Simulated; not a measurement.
# Ti3Si2: a trial structure relaxed, part 2 of 2

Aim: relax a trial structure of Ti3Si2 and see where it ends.

DFT PBE, scalar-relativistic, plane waves, PAW. Earlier steps stand in the parts before.

## 5. Final relaxation

The end of the coarse run is made exact in the group found at a tolerance of 0.06 Å and reduced to its primitive cell.

input.yaml reads:

```yaml
crystal:
  lattice:
    - [4.2728780215, 0.0, 0.0]
    - [-2.1364390107, 3.7004209139, 0.0]
    - [0.0, 0.0, 5.3366923874]
  atoms:
    - { symbol: Ti, position: [0.3333333333, 0.6666666667, 0.6728230609] }
    - { symbol: Ti, position: [0.6666666667, 0.3333333333, 0.3271769391] }
    - { symbol: Ti, position: [0.0, 0.0, 0.0] }
    - { symbol: Si, position: [0.3333333333, 0.6666666667, 0.194281133] }
    - { symbol: Si, position: [0.6666666667, 0.3333333333, 0.805718867] }
basis:
  ecutwfc: 420
kpoints:
  mp_grid: { grid: [12, 12, 8] }
hamiltonian:
  xc: pbe
scf:
  occupations: { method: gaussian, width: 0.1 }
output:
  forces: true
  stress: true
  eigenvalues: true
relax:
  adjacent_minimum: "off"
  f_tol: 0.01
  max_steps: 80
  cell: { stress_tol: 0.05 }
```

Launch:

```
$ dft run input.yaml --threads 1 --pin off --max-ram 2560MiB --backend cpu --events-out ev --progress --plain --runs-dir out
```

Standard output:

```text
Warning: RAYON_NUM_THREADS=1 ignored (pool sized by the plan → 1); use --threads N
Engine: dft, x86_64-unknown-linux-gnu
Pseudopotentials: kind: paw
Pseudopotential: Ti, paw, valence charge 12, recommended cutoff 420 eV (normal), Ti.paw
Pseudopotential: Si, paw, valence charge 4, recommended cutoff 420 eV (normal), Si.paw
Functional definition: PBE
  parameter kappa = 0.804
  parameter beta = 0.06672455060314922
  exchange = pbe_x(kappa = kappa, mu = beta*pi^2/3)
  correlation = pbe_c(beta = beta)
Crystal: 5 atoms, lattice volume = 84.381 Å³
Basis set: ecut = 420 eV, 1631 PW (Γ), exchange–correlation on 60×60×72 points (8 copies of the dense FFT grid, shifted against one another)
Bands: 27, of which v1, the nominal top of the filled ones, is band 22 counted from 1 (21 counted from 0)
Symmetry: 12 space group operations
Space group: P-3m1 (ITA 164), of the structure as read, at distance tolerance 4.4e-5 Å
k-points: 131 of 1152
Non-local potential: Ti, projectors of the file, l = 0: 3, l = 1: 2, l = 2: 3, l = 3: 1
Non-local potential: Si, projectors of the file, l = 0: 2, l = 1: 2, l = 2: 2
PAW form: soft (Blöchl's): semilocal exchange-correlation on the pseudo side does not see the compensation charge
PAW one-centre angular grid: Ti, 590 points (default); XC on 64 Gauss nodes
PAW one-centre angular grid: Si, 110 points (default); XC on 64 Gauss nodes
Initial density: superposition of atomic densities (neutral atoms: chi_scale 0, normalization atom), corrected by the library's trained network
Initial wavefunctions: pseudopotential atomic-orbital guess
Functional: x = pbe(κ = 0.804, μ = 0.2195149727645171), c = pbe(β = 0.06672455060314922)
SCF iter   1: F=—  HF=-8772.490215 eV  |F-HF|=—  |Δ(HF+E_count)|=         —  Δρ=8.10e-3  dr2=1.35e-1  ethr=1.77e-3  ⟨swp⟩=5.0  Hψ=15028  notcnv=0
preconditioner: auto → Kerker (q_TF=auto, 2.448 Å⁻¹)  [metal: Δε(μ)=0.009 eV  Ē_g=4.186 eV  σ=0.100 eV  W_gap=0.05  n_scr=22 (ndim 8)  ℏωp=18.1 eV  f_vac=0.000  D(μ)=4.60/eV (n_scr^D=40)]
SCF iter   2: F=—  HF=-8772.479850 eV  |F-HF|=—  |Δ(HF+E_count)|=   1.04e-2  Δρ=3.62e-3  dr2=2.38e-2  ethr=3.07e-4  ⟨swp⟩=1.1  Hψ=4601  notcnv=0  defer=1
SCF iter   3: F=—  HF=-8772.476782 eV  |F-HF|=—  |Δ(HF+E_count)|=   3.07e-3  Δρ=8.98e-4  dr2=1.19e-3  ethr=5.40e-5  ⟨swp⟩=2.1  Hψ=4400  notcnv=0  defer=1
SCF iter   4: F=—  HF=-8772.476608 eV  |F-HF|=—  |Δ(HF+E_count)|=   1.73e-4  Δρ=2.69e-4  dr2=6.27e-5  ethr=2.70e-6  ⟨swp⟩=2.0  Hψ=4808  notcnv=0  defer=1
SCF iter   5: F=—  HF=-8772.476633 eV  |F-HF|=—  |Δ(HF+E_count)|=   2.49e-5  Δρ=9.13e-5  dr2=6.21e-6  ethr=1.42e-7  ⟨swp⟩=3.0  Hψ=6757  notcnv=0  defer=1
SCF iter   6: F=—  HF=-8772.476633 eV  |F-HF|=—  |Δ(HF+E_count)|=   2.01e-7  Δρ=1.91e-5  dr2=2.89e-7  ethr=1.41e-8  ⟨swp⟩=2.0  Hψ=4557  notcnv=0  defer=1
SCF iter   7: F=-8772.476633 eV  HF=-8772.476633 eV  |F-HF|=5.64e-9  |Δ(HF+E_count)|=   3.98e-8  Δρ=4.15e-6  dr2=1.65e-8  ethr=2.27e-10  ⟨swp⟩=6.0  Hψ=13636  notcnv=0
SCF 1 converged in 7 iterations: F = -8772.476633 eV  dr2 = 1.65e-8
relax step   1: F+E_penalty+E_count = -8772.47663340 eV  Δ(F+E_penalty+E_count) = +0.000e0 eV  max|allowed force component| = 5.901e-2 eV/Å  Δτ_max = 0.0000 Å  P = +0.166 GPa  Ω = 84.381 Å³  (7 SCF iters, dr2 threshold 1.00e-7 eV, accepted)
Crystal: 5 atoms, lattice volume = 84.575 Å³
Initial density: handed on by an earlier stage of this run
Initial wavefunctions: those handed on with the density
iter 1 solved again at ethr=1.56e-5 eV; its pass at ethr=3.10e-3 eV (dr2=6.86e-3 eV) is discarded
SCF iter   1: F=—  HF=-8772.478745 eV  |F-HF|=—  |Δ(HF+E_count)|=         —  Δρ=2.02e-3  dr2=6.97e-3  ethr=1.56e-5  ⟨swp⟩=1.3  Hψ=16581  notcnv=0
preconditioner: auto → Kerker (q_TF=auto, 2.447 Å⁻¹)  [metal: Δε(μ)=0.009 eV  Ē_g=4.192 eV  σ=0.100 eV  W_gap=0.05  n_scr=22 (ndim 8)  ℏωp=18.1 eV  f_vac=0.000  D(μ)=4.77/eV (n_scr^D=52)]
SCF iter   2: F=—  HF=-8772.478346 eV  |F-HF|=—  |Δ(HF+E_count)|=   3.98e-4  Δρ=8.25e-4  dr2=1.03e-3  ethr=1.56e-5  ⟨swp⟩=1.0  Hψ=3540  notcnv=0
SCF iter   3: F=—  HF=-8772.478253 eV  |F-HF|=—  |Δ(HF+E_count)|=   9.29e-5  Δρ=1.78e-4  dr2=4.23e-5  ethr=2.35e-6  ⟨swp⟩=1.9  Hψ=4100  notcnv=0
SCF iter   4: F=—  HF=-8772.478246 eV  |F-HF|=—  |Δ(HF+E_count)|=   7.62e-6  Δρ=3.01e-5  dr2=1.23e-6  ethr=9.62e-8  ⟨swp⟩=2.0  Hψ=4796  notcnv=0
SCF iter   5: F=—  HF=-8772.478246 eV  |F-HF|=—  |Δ(HF+E_count)|=   1.77e-7  Δρ=1.58e-5  dr2=3.20e-7  ethr=2.79e-9  ⟨swp⟩=2.9  Hψ=6347  notcnv=0
SCF iter   6: F=-8772.478246 eV  HF=-8772.478246 eV  |F-HF|=2.50e-8  |Δ(HF+E_count)|=   6.22e-8  Δρ=5.51e-6  dr2=4.95e-8  ethr=5.27e-10  ⟨swp⟩=5.9  Hψ=14380  notcnv=0
SCF 2 converged in 6 iterations: F = -8772.478246 eV  dr2 = 4.95e-8
relax step   2: F+E_penalty+E_count = -8772.47824559 eV  Δ(F+E_penalty+E_count) = -1.612e-3 eV  max|allowed force component| = 3.357e-2 eV/Å  Δτ_max = 0.0110 Å  P = +0.005 GPa  Ω = 84.575 Å³  energy of the carried Pulay correction = -2.346e-5 eV  (6 SCF iters, dr2 threshold 2.32e-7 eV, accepted)
Crystal: 5 atoms, lattice volume = 84.774 Å³
iter 1 solved again at ethr=1.46e-5 eV; its pass at ethr=3.10e-3 eV (dr2=6.41e-3 eV) is discarded
SCF iter   1: F=—  HF=-8772.480410 eV  |F-HF|=—  |Δ(HF+E_count)|=         —  Δρ=2.87e-3  dr2=6.51e-3  ethr=1.46e-5  ⟨swp⟩=1.2  Hψ=19556  notcnv=0
preconditioner: auto → Kerker (q_TF=auto, 2.446 Å⁻¹)  [metal: Δε(μ)=0.018 eV  Ē_g=4.191 eV  σ=0.100 eV  W_gap=0.10  n_scr=22 (ndim 8)  ℏωp=18.0 eV  f_vac=0.000  D(μ)=4.56/eV (n_scr^D=40)]
SCF iter   2: F=—  HF=-8772.480158 eV  |F-HF|=—  |Δ(HF+E_count)|=   2.52e-4  Δρ=1.46e-3  dr2=1.25e-3  ethr=1.46e-5  ⟨swp⟩=1.1  Hψ=3548  notcnv=0
SCF iter   3: F=—  HF=-8772.480113 eV  |F-HF|=—  |Δ(HF+E_count)|=   4.50e-5  Δρ=2.62e-4  dr2=6.85e-5  ethr=2.85e-6  ⟨swp⟩=2.2  Hψ=4486  notcnv=0
SCF iter   4: F=—  HF=-8772.480069 eV  |F-HF|=—  |Δ(HF+E_count)|=   4.34e-5  Δρ=5.52e-5  dr2=4.08e-6  ethr=1.56e-7  ⟨swp⟩=2.0  Hψ=4634  notcnv=0
SCF iter   5: F=—  HF=-8772.480069 eV  |F-HF|=—  |Δ(HF+E_count)|=   5.96e-7  Δρ=2.95e-5  dr2=1.04e-6  ethr=9.27e-9  ⟨swp⟩=3.0  Hψ=6815  notcnv=0
SCF iter   6: F=-8772.480068 eV  HF=-8772.480068 eV  |F-HF|=4.80e-8  |Δ(HF+E_count)|=   2.00e-7  Δρ=9.14e-6  dr2=1.44e-7  ethr=4.15e-10  ⟨swp⟩=3.3  Hψ=15010  notcnv=0
SCF 3 converged in 6 iterations: F = -8772.480068 eV  dr2 = 1.44e-7
relax step   3: F+E_penalty+E_count = -8772.48006840 eV  Δ(F+E_penalty+E_count) = -1.823e-3 eV  max|allowed force component| = 1.684e-2 eV/Å  Δτ_max = 0.0206 Å  P = +0.004 GPa  Ω = 84.774 Å³  energy of the carried Pulay correction = -4.741e-5 eV  (6 SCF iters, dr2 threshold 1.83e-7 eV, accepted)
Crystal: 5 atoms, lattice volume = 84.821 Å³
iter 1 solved again at ethr=8.13e-6 eV; its pass at ethr=3.10e-3 eV (dr2=3.58e-3 eV) is discarded
SCF iter   1: F=—  HF=-8772.480590 eV  |F-HF|=—  |Δ(HF+E_count)|=         —  Δρ=1.64e-3  dr2=3.68e-3  ethr=8.13e-6  ⟨swp⟩=2.4  Hψ=17436  notcnv=0
preconditioner: auto → Kerker (q_TF=auto, 2.446 Å⁻¹)  [metal: Δε(μ)=0.007 eV  Ē_g=4.188 eV  σ=0.100 eV  W_gap=0.04  n_scr=22 (ndim 8)  ℏωp=18.0 eV  f_vac=0.000  D(μ)=4.45/eV (n_scr^D=40)]
SCF iter   2: F=—  HF=-8772.480391 eV  |F-HF|=—  |Δ(HF+E_count)|=   1.99e-4  Δρ=7.31e-4  dr2=5.77e-4  ethr=8.13e-6  ⟨swp⟩=1.1  Hψ=3548  notcnv=0
SCF iter   3: F=—  HF=-8772.480346 eV  |F-HF|=—  |Δ(HF+E_count)|=   4.44e-5  Δρ=1.54e-4  dr2=2.75e-5  ethr=1.31e-6  ⟨swp⟩=2.1  Hψ=4320  notcnv=0
SCF iter   4: F=—  HF=-8772.480309 eV  |F-HF|=—  |Δ(HF+E_count)|=   3.76e-5  Δρ=2.74e-5  dr2=1.27e-6  ethr=6.24e-8  ⟨swp⟩=2.0  Hψ=4732  notcnv=0
SCF iter   5: F=—  HF=-8772.480310 eV  |F-HF|=—  |Δ(HF+E_count)|=   1.07e-6  Δρ=1.57e-5  dr2=3.20e-7  ethr=2.88e-9  ⟨swp⟩=2.1  Hψ=4888  notcnv=0
SCF iter   6: F=—  HF=-8772.480310 eV  |F-HF|=—  |Δ(HF+E_count)|=   5.32e-8  Δρ=5.75e-6  dr2=4.88e-8  ethr=7.28e-10  ⟨swp⟩=3.0  Hψ=6785  notcnv=0
SCF iter   7: F=-8772.480310 eV  HF=-8772.480310 eV  |F-HF|=6.29e-10  |Δ(HF+E_count)|=   3.07e-9  Δρ=1.96e-6  dr2=4.49e-9  ethr=4.03e-11  ⟨swp⟩=4.9  Hψ=11822  notcnv=0
SCF 4 converged in 7 iterations: F = -8772.480310 eV  dr2 = 4.49e-9
relax step   4: F+E_penalty+E_count = -8772.48030982 eV  Δ(F+E_penalty+E_count) = -2.414e-4 eV  max|allowed force component| = 8.640e-3 eV/Å  Δτ_max = 0.0108 Å  P = +0.063 GPa  Ω = 84.821 Å³  energy of the carried Pulay correction = -5.308e-5 eV  (7 SCF iters, dr2 threshold 1.77e-8 eV, accepted)
Crystal: 5 atoms, lattice volume = 84.971 Å³
Basis set: ecut = 420 eV, 1607 PW (Γ), exchange–correlation on 60×60×72 points (8 copies of the dense FFT grid, shifted against one another)
iter 1 solved again at ethr=1.77e-6 eV; its pass at ethr=3.10e-3 eV (dr2=7.80e-4 eV) is discarded
SCF iter   1: F=—  HF=-8772.480417 eV  |F-HF|=—  |Δ(HF+E_count)|=         —  Δρ=1.01e-3  dr2=8.31e-4  ethr=1.77e-6  ⟨swp⟩=2.7  Hψ=19255  notcnv=0
preconditioner: auto → Kerker (q_TF=auto, 2.445 Å⁻¹)  [metal: Δε(μ)=0.005 eV  Ē_g=4.183 eV  σ=0.100 eV  W_gap=0.03  n_scr=22 (ndim 8)  ℏωp=18.0 eV  f_vac=0.000  D(μ)=4.35/eV (n_scr^D=40)]
SCF iter   2: F=—  HF=-8772.480392 eV  |F-HF|=—  |Δ(HF+E_count)|=   2.49e-5  Δρ=5.07e-4  dr2=1.48e-4  ethr=1.77e-6  ⟨swp⟩=1.1  Hψ=3550  notcnv=0
SCF iter   3: F=—  HF=-8772.480389 eV  |F-HF|=—  |Δ(HF+E_count)|=   3.60e-6  Δρ=9.49e-5  dr2=7.96e-6  ethr=3.36e-7  ⟨swp⟩=2.3  Hψ=4497  notcnv=0
SCF iter   4: F=—  HF=-8772.480360 eV  |F-HF|=—  |Δ(HF+E_count)|=   2.88e-5  Δρ=1.58e-5  dr2=2.70e-7  ethr=1.81e-8  ⟨swp⟩=2.0  Hψ=4620  notcnv=0
SCF iter   5: F=—  HF=-8772.480360 eV  |F-HF|=—  |Δ(HF+E_count)|=   2.44e-8  Δρ=6.20e-6  dr2=4.75e-8  ethr=6.13e-10  ⟨swp⟩=2.1  Hψ=4913  notcnv=0
SCF iter   6: F=-8772.480360 eV  HF=-8772.480360 eV  |F-HF|=4.67e-9  |Δ(HF+E_count)|=   7.57e-9  Δρ=2.38e-6  dr2=8.56e-9  ethr=2.98e-11  ⟨swp⟩=5.2  Hψ=12326  notcnv=0
SCF 5 converged in 6 iterations: F = -8772.480360 eV  dr2 = 8.56e-9
relax step   5: F+E_penalty+E_count = -8772.48035994 eV  Δ(F+E_penalty+E_count) = -5.012e-5 eV  max|allowed force component| = 1.955e-3 eV/Å  Δτ_max = 0.0078 Å  P = -0.045 GPa  Ω = 84.971 Å³  energy of the carried Pulay correction = -7.112e-5 eV  (6 SCF iters, dr2 threshold 1.31e-8 eV, accepted)
Crystal: 5 atoms, lattice volume = 84.947 Å³
iter 1 solved again at ethr=1.50e-8 eV; its pass at ethr=3.10e-3 eV (dr2=6.62e-6 eV) is discarded
SCF iter   1: F=—  HF=-8772.480387 eV  |F-HF|=—  |Δ(HF+E_count)|=         —  Δρ=1.01e-4  dr2=7.40e-6  ethr=1.50e-8  ⟨swp⟩=2.1  Hψ=19524  notcnv=0
preconditioner: auto → Kerker (q_TF=auto, 2.445 Å⁻¹)  [metal: Δε(μ)=0.005 eV  Ē_g=4.184 eV  σ=0.100 eV  W_gap=0.03  n_scr=22 (ndim 8)  ℏωp=18.0 eV  f_vac=0.000  D(μ)=4.33/eV (n_scr^D=40)]
SCF iter   2: F=—  HF=-8772.480365 eV  |F-HF|=—  |Δ(HF+E_count)|=   2.22e-5  Δρ=5.38e-5  dr2=1.92e-6  ethr=1.50e-8  ⟨swp⟩=1.6  Hψ=3697  notcnv=0
SCF iter   3: F=—  HF=-8772.480364 eV  |F-HF|=—  |Δ(HF+E_count)|=   1.77e-7  Δρ=1.17e-5  dr2=1.49e-7  ethr=4.36e-9  ⟨swp⟩=2.6  Hψ=4843  notcnv=0
SCF iter   4: F=—  HF=-8772.480364 eV  |F-HF|=—  |Δ(HF+E_count)|=   1.45e-8  Δρ=3.63e-6  dr2=1.73e-8  ethr=3.39e-10  ⟨swp⟩=2.2  Hψ=5023  notcnv=0
iter 5 did not close the SCF: its close was put off for the readings that it lacked (scf_convergence_deferred on its scf_iter line)
SCF iter   5: F=-8772.480364 eV  HF=-8772.480364 eV  |F-HF|=8.62e-10  |Δ(HF+E_count)|=  9.90e-10  Δρ=1.73e-6  dr2=3.93e-9  ethr=3.94e-11  ⟨swp⟩=2.9  Hψ=6399  notcnv=0
SCF iter   6: F=-8772.480364 eV  HF=-8772.480364 eV  |F-HF|=1.91e-10  |Δ(HF+E_count)|=  9.28e-11  Δρ=5.44e-7  dr2=5.01e-10  ethr=8.93e-12  ⟨swp⟩=2.6  Hψ=11722  notcnv=0
SCF 6 converged in 6 iterations: F = -8772.480364 eV  dr2 = 5.01e-10
relax step   6: F+E_penalty+E_count = -8772.48036436 eV  Δ(F+E_penalty+E_count) = -4.418e-6 eV  max|allowed force component| = 2.320e-3 eV/Å  Δτ_max = 0.0012 Å  P = +0.008 GPa  Ω = 84.947 Å³  energy of the carried Pulay correction = -6.822e-5 eV  (6 SCF iters, dr2 threshold 6.88e-9 eV, accepted)
Initial wavefunctions: pseudopotential atomic-orbital guess (no wavefunctions were taken with the density)
iter 1 solved again at ethr=1.25e-7 eV; its pass at ethr=3.10e-3 eV (dr2=5.48e-5 eV) is discarded
SCF iter   1: F=—  HF=-8772.480460 eV  |F-HF|=—  |Δ(HF+E_count)|=         —  Δρ=2.51e-5  dr2=2.38e-8  ethr=1.25e-7  ⟨swp⟩=4.0  Hψ=24933  notcnv=0
eigensolver tolerance schedule: the retry pair's looser diagonalisation over-reported the residual by 2302.69 of it (diagonalisation noise at 0.10 of the residual, at the tolerance the schedule requests for it); recorded, not acted on — ethr = c·dr2/N_el stays at c = 1.0e-1
SCF iter   2: F=—  HF=-8772.480439 eV  |F-HF|=—  |Δ(HF+E_count)|=   2.10e-5  Δρ=1.28e-5  dr2=6.68e-9  ethr=5.40e-11  ⟨swp⟩=3.0  Hψ=7444  notcnv=0
SCF iter   3: F=—  HF=-8772.480440 eV  |F-HF|=—  |Δ(HF+E_count)|=   5.74e-7  Δρ=1.87e-6  dr2=9.51e-10  ethr=1.52e-11  ⟨swp⟩=2.9  Hψ=6471  notcnv=0
SCF iter   4: F=—  HF=-8772.480440 eV  |F-HF|=—  |Δ(HF+E_count)|=   8.59e-9  Δρ=3.99e-7  dr2=6.97e-11  ethr=2.16e-12  ⟨swp⟩=2.0  Hψ=4400  notcnv=0
iter 5 did not close the SCF: its close was put off for the readings that it lacked (scf_convergence_deferred on its scf_iter line)
SCF iter   5: F=-8772.480440 eV  HF=-8772.480440 eV  |F-HF|=1.46e-11  |Δ(HF+E_count)|=  1.38e-10  Δρ=1.36e-7  dr2=1.60e-11  ethr=1.00e-12  ⟨swp⟩=1.0  Hψ=3537  notcnv=0
iter 6 did not close the SCF: its close was put off for the readings that it lacked (scf_convergence_deferred on its scf_iter line)
SCF iter   6: F=-8772.480440 eV  HF=-8772.480440 eV  |F-HF|=1.82e-12  |Δ(HF+E_count)|=  1.64e-11  Δρ=4.73e-8  dr2=3.15e-12  ethr=1.00e-12  ⟨swp⟩=1.0  Hψ=3537  notcnv=0
iter 7 did not close the SCF: its close was put off for the readings that it lacked (scf_convergence_deferred on its scf_iter line)
SCF iter   7: F=-8772.480440 eV  HF=-8772.480440 eV  |F-HF|=1.82e-12  |Δ(HF+E_count)|=    0.00e0  Δρ=2.12e-8  dr2=5.16e-13  ethr=1.00e-12  ⟨swp⟩=1.0  Hψ=3537  notcnv=0
iter 8 did not close the SCF: its close was put off for the readings that it lacked (scf_convergence_deferred on its scf_iter line)
SCF iter   8: F=-8772.480440 eV  HF=-8772.480440 eV  |F-HF|=0.00e0  |Δ(HF+E_count)|=  1.82e-12  Δρ=9.08e-9  dr2=6.22e-14  ethr=1.00e-12  ⟨swp⟩=1.0  Hψ=3537  notcnv=0
SCF iter   9: F=-8772.480440 eV  HF=-8772.480440 eV  |F-HF|=0.00e0  |Δ(HF+E_count)|=    0.00e0  Δρ=3.36e-9  dr2=9.63e-15  ethr=1.00e-12  ⟨swp⟩=1.0  Hψ=7598  notcnv=0
SCF 7 converged in 9 iterations: F = -8772.480440 eV  dr2 = 9.63e-15
relax step   7: F+E_penalty+E_count = -8772.48043967 eV  Δ(F+E_penalty+E_count) = -7.531e-5 eV  max|allowed force component| = 2.317e-3 eV/Å  Δτ_max = 0.0000 Å  P = +0.009 GPa  Ω = 84.947 Å³  stress off target by 2.35e-2 GPa  SCF on the basis re-selected at this cell (its energy is not comparable with the rows above)  (9 SCF iters)
basis re-selected at this cell: Δ(F+E_penalty+E_count) = -7.531e-5 eV, ΔP = +0.001 GPa vs the last step (what re-selecting the basis moved, of the pressure what is left beyond the Pulay correction that the steps carried, after the strain that the cell walked since its last selection, with what the two solves' SCF thresholds leave and, on support functions, any second-order correction that the steps lacked; it is no measure of the basis error at this ecutwfc). This SCF's stress stands 2.35e-2 GPa from its target on what of the cell is left free (relax.cell.stress_tol is 5.00e-2 GPa) and its largest allowed force component is 2.32e-3 eV/Å (relax.f_tol is 1.00e-2 eV/Å): within both
SCF converged after 9 iterations
Free energy (F): -8772.480440 eV
Harris-Foulkes:  -8772.480440 eV  (|F-HF|=0.00e0)
Internal energy: -8772.458786 eV  (E = F + TS)
E sigma→0 (E₀):  -8772.469613 eV
Entropy (-TS):   -0.021653 eV (-4.331 meV/atom)
Fermi energy:    11.441143 eV
--- Per-component energies (eV) ---
  E_band       = -499.689723
  E_kinetic    = 901.273344
  E_local      = -2990.244193  (includes V_loc(G=0)·N_el)
  E_nonlocal   = 77.746555
  E_hartree    = 1246.095764
  E_xc         = -404.956320
  E_vxc        = -462.232591  (∫ρ·V_xc dr)
  E_paw        = -4169.045837  (= ΣΔE_a)
  E_vpaw       = -518.424741  (= ΣTr[D̂ρ^β])
  E_aug_tail   = 0.000374  (compensation charges beyond the density's cutoff)
  E_ewald      = -3433.328473
  E_smearing   = -0.021653  (= −TS)
  E_closure    = 0.000000  (closes the sum)
  Σ components = -8772.480440   (vs F -8772.480440, Δ=0.00e0)
--- Forces (eV/Å), atoms counted from 1 ---
  atom   1  Ti    -0.00000000     0.00000000    -0.00049892
  atom   2  Ti     0.00000000    -0.00000000     0.00049892
  atom   3  Ti    -0.00000000     0.00000000     0.00000000
  atom   4  Si    -0.00000000     0.00000000    -0.00231688
  atom   5  Si     0.00000000    -0.00000000     0.00231688
  max |Σ_I F_I| component: 4.63e-18 eV/Å
--- Stress (GPa, compression-positive) ---
        0.023459       0.000000      -0.000000
        0.000000       0.023459      -0.000000
        0.000000      -0.000000      -0.020755
  P = ⅓ Tr σ = 0.0087 GPa (0.087 kbar)
--- Band table (eV; the first three rows and the last of 131) ---
  k-point 0: bands = ["-45.4242", "-45.3861", "-45.3401", "-21.7291", "-21.7283", "-21.7283", "-21.7222", "-21.7222", "-21.7086", "-21.5723", "-21.5723", "-21.5622", "1.3073", "4.6576", "7.5048", "8.2677", "8.2677", "9.6881", "9.6881", "10.0868", "10.0868", "12.1151", "12.5728", "12.5728", "12.5912", "12.8156", "12.8156"]
  k-point 1: bands = ["-45.4231", "-45.3881", "-45.3393", "-21.7428", "-21.7428", "-21.7364", "-21.7050", "-21.7050", "-21.6981", "-21.5750", "-21.5750", "-21.5658", "1.3785", "4.5271", "7.5419", "8.2146", "8.2146", "9.6726", "9.6726", "10.1875", "10.1875", "11.7782", "12.3572", "12.3572", "12.9618", "13.1156", "13.1470"]
  k-point 2: bands = ["-45.4198", "-45.3931", "-45.3376", "-21.7560", "-21.7560", "-21.7458", "-21.6845", "-21.6845", "-21.6800", "-21.5824", "-21.5824", "-21.5756", "1.5758", "4.1846", "7.6753", "8.1016", "8.1016", "9.6513", "9.6513", "10.3914", "10.3914", "11.2267", "12.2196", "12.2196", "12.7301", "13.3466", "13.3466"]
  k-point 130: bands = ["-45.3980", "-45.3980", "-45.3532", "-21.8214", "-21.8214", "-21.8009", "-21.6523", "-21.6366", "-21.6366", "-21.5762", "-21.5762", "-21.5647", "3.8543", "3.8543", "7.1779", "7.1779", "7.2701", "9.2651", "10.0309", "10.0309", "11.3493", "11.3493", "11.3935", "11.5949", "11.8815", "12.7567", "12.7567"]
--- Relaxed structure (6 steps of the walk, 6 accepted, 1 SCFs on fresh bases) ---
  F+E_penalty+E_count = -8772.48043967 eV   max|allowed force component| = 2.317e-3 eV/Å   (the final SCF, on the basis selected at the relaxed cell)
  cell:  # Å, volume = 84.9473 Å³
    - [4.307848106323675, -2.9103811783011237e-11, -1.8905301434352157e-19]
    - [-2.153924053136633, 3.7307058957355417, 1.890530143420227e-19]
    - [-2.361213630205095e-19, 1.3632473250128373e-19, 5.285648409741783]
  atoms:
    - { symbol: Ti, position: [0.33333333333333326, 0.6666666666666666, 0.6823882030219914] }
    - { symbol: Ti, position: [0.6666666666666665, 0.3333333333333333, 0.3176117969780086] }
    - { symbol: Ti, position: [5.692901799435243e-35, -1.2089907798910082e-34, -3.900671089993896e-19] }
    - { symbol: Si, position: [0.33333333333333326, 0.6666666666666666, 0.20075277298287134] }
    - { symbol: Si, position: [0.6666666666666665, 0.3333333333333333, 0.7992472270171284] }
```

Wall time 3.5 min (1 thread of Intel Xeon at 2.50GHz (Skylake/Cascade Lake), shared host); peak memory 0.56 GiB.

Step by step:

| step | energy from step 1 (eV/cell) | largest force component (eV/Å) | pressure (GPa) | volume (Å³) |
| --- | --- | --- | --- | --- |
| 1 | 0.0000 | 0.0590 | 0.17 | 84.38 |
| 2 | -0.0016 | 0.0336 | 0.01 | 84.58 |
| 3 | -0.0034 | 0.0168 | 0.00 | 84.77 |
| 4 | -0.0037 | 0.0086 | 0.06 | 84.82 |
| 5 | -0.0037 | 0.0020 | -0.05 | 84.97 |
| 6 | -0.0037 | 0.0023 | 0.01 | 84.95 |
| 7 | -0.0038 | 0.0023 | 0.01 | 84.95 |

Step 1 is the start. Step 7 repeats the geometry before it on a plane-wave basis chosen anew for that cell, so its energy need not be comparable with the rows above.

|  | before | after | change |
| --- | --- | --- | --- |
| a (Å) | 4.273 | 4.308 | +0.8 % |
| b (Å) | 4.273 | 4.308 | +0.8 % |
| c (Å) | 5.337 | 5.286 | -1.0 % |
| volume (Å³/atom) | 16.88 | 16.99 | +0.7 % |
| shortest distance (Å) | 2.554 | 2.546 | -0.3 % |
| space group (0.01 Å) | P-3m1 | P-3m1 | same |

Forces and stress were held to the start's 12 operations: a distortion of lower symmetry was not tested.

## 6. Summary of results

What follows sums up all 2 parts. Changes of volume or cell count from the first structure of part 1.

| quantity | value |
| --- | --- |
| symmetry at the end (tolerance 0.05 Å) | space group P-3m1 (No. 164) |
| conventional cell | a = 4.308 Å, b = 4.308 Å, c = 5.286 Å, α = 90.00°, β = 90.00°, γ = 120.00° |
| volume | 16.99 Å³/atom |
| energy over the elements | -0.37 eV/atom |
| gap on the mesh | none (metal) |

In words: The space group P-3m1 (No. 164) is kept, and the volume per atom shrinks by 2.0 % from the first guess. A negative formation energy is needed for stability but isn't enough; other structures and compounds were not set against it here. No finished test with a distortion of lower symmetry is shown, so the end may be a saddle point. Other magnetic orders were not searched.
